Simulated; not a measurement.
Debugging a ladder of methods at one geometry of C2H5BCl2, SMILES CCB(Cl)Cl (unnamed code through its Python package).

`methods_c2h5bcl2.py`:
```python
# -*- coding: utf-8 -*-
'''One geometry of C2H5BCl2, method by method.'''

from pathlib import Path
import warnings

import dft as az
import numpy as np

warnings.simplefilter('ignore', az.DeckWarning)

geometry_ang = [
    ('C', (-0.6134, -0.5339, 0.9342)),
    ('C', (0.5888, 0.0324, 0.2306)),
    ('B', (0.243, 0.5303, -1.2657)),
    ('Cl', (-0.2137, -0.6633, -2.5361)),
    ('Cl', (0.5615, 2.2821, -1.7395)),
    ('H', (-1.0724, -1.3497, 0.3751)),
    ('H', (-1.4096, 0.3084, 0.9832)),
    ('H', (-0.3695, -0.7902, 1.9488)),
    ('H', (1.3611, -0.7517, 0.2302)),
    ('H', (1.0072, 0.8842, 0.8421)),
]
c2h5bcl2 = az.Crystal.molecule()
for symbol, xyz in geometry_ang:
    c2h5bcl2 = c2h5bcl2.atom(symbol, xyz)

base = c2h5bcl2.calculation().basis(gaussian='cc-pVDZ').spin('collinear', total=3)

print('functional    E (Ha)        dipole (D)   HOMO (eV)  LUMO (eV)')
for name in ['lc_wpbe', 'hse06', 'r2scan', 'pbe0', 'b3lyp']:
    r = base.functional(name).forces().orbitals().run(runs_dir='runs').report
    lines = Path(r['orbitals_path']).read_text().splitlines()
    field_of = lambda key: [line.split('=')[1].strip() for line in lines if line.startswith(key)]
    orbitals = [(27.211386 * float(e), s, float(n)) for e, s, n in zip(field_of('Ene='), field_of('Spin='), field_of('Occup='))]
    homo = max(e for e, _, n in orbitals if n > 0.5)
    lumo = min(e for e, _, n in orbitals if n < 0.5)
    dipole = 4.803205 * np.linalg.norm(r['charge_distribution']['dipole_moment_e_ang'])
    print(f'{name:10s} {r["free_energy_ev"] / 27.211386246:14.6f} {dipole:9.3f} {homo:11.3f} {lumo:10.3f}')
```

`python methods_c2h5bcl2.py` gives:
```text
functional    E (Ha)        dipole (D)   HOMO (eV)  LUMO (eV)
Traceback (most recent call last):
  File "methods_c2h5bcl2.py", line 32, in <module>
    r = base.functional(name).forces().orbitals().run(runs_dir='runs').report
        ~~~~~~~~~~~~~~~~~~~~~~~~~~~~~~~~~~~~~~~~~~~~~^^^^^^^^^^^^^^^^^
  ...
dft.GaussianBasisError: a molecule whose nuclei and cores have a total charge of 56 cannot have a net charge of 0 together with 3 unpaired electrons
```
(Library frames cut from the traceback.)

Find the fault and give the corrected script.

The fault: the count of unpaired electrons doesn't fit the count of electrons. The change:

```diff
--- before
+++ after
@@ -27,3 +27,3 @@
 
-base = c2h5bcl2.calculation().basis(gaussian='cc-pVDZ').spin('collinear', total=3)
+base = c2h5bcl2.calculation().basis(gaussian='cc-pVDZ')
```

The mended script runs so:

`python methods_c2h5bcl2.py` gives:
```text
functional    E (Ha)        dipole (D)   HOMO (eV)  LUMO (eV)
lc_wpbe      -1024.242245     1.773     -11.544      0.755
hse06        -1024.112382     1.692      -8.353     -1.920
r2scan       -1024.442037     1.706      -7.701     -2.185
pbe0         -1024.134400     1.695      -8.757     -1.536
b3lyp        -1024.598575     1.604      -8.464     -1.674
```

Caveats:
- Total energies depend on the basis set; only differences at equal settings carry meaning.
- The geometry is a force-field or estimated start, not a minimum of this method, and the basis set is short of its limit. A lower total doesn't mark the better method: functionals have no common bound, and MP2 and coupled cluster aren't variational.
- b3lyp holds the VWN-RPA fit, as in Gaussian; the form of ORCA and Turbomole is b3lyp5.
- Levels such as HOMO and LUMO are orbital energies: with these approximate functionals they aren't the ionisation energy and electron affinity, and their gap isn't the fundamental gap.
- For Al to Cl the sets with a tight d function, cc-pV(X+d)Z, are usual.
- hse06 follows the composition of plane-wave codes, whose totals differ by tens of mHa, up to about 0.1 Ha, from the form usual in Gaussian-basis programs (wpbeh).
- Run time: 24 s on 1 thread of Arm Neoverse V2, with other jobs on the host, peak memory 0.3 GiB.
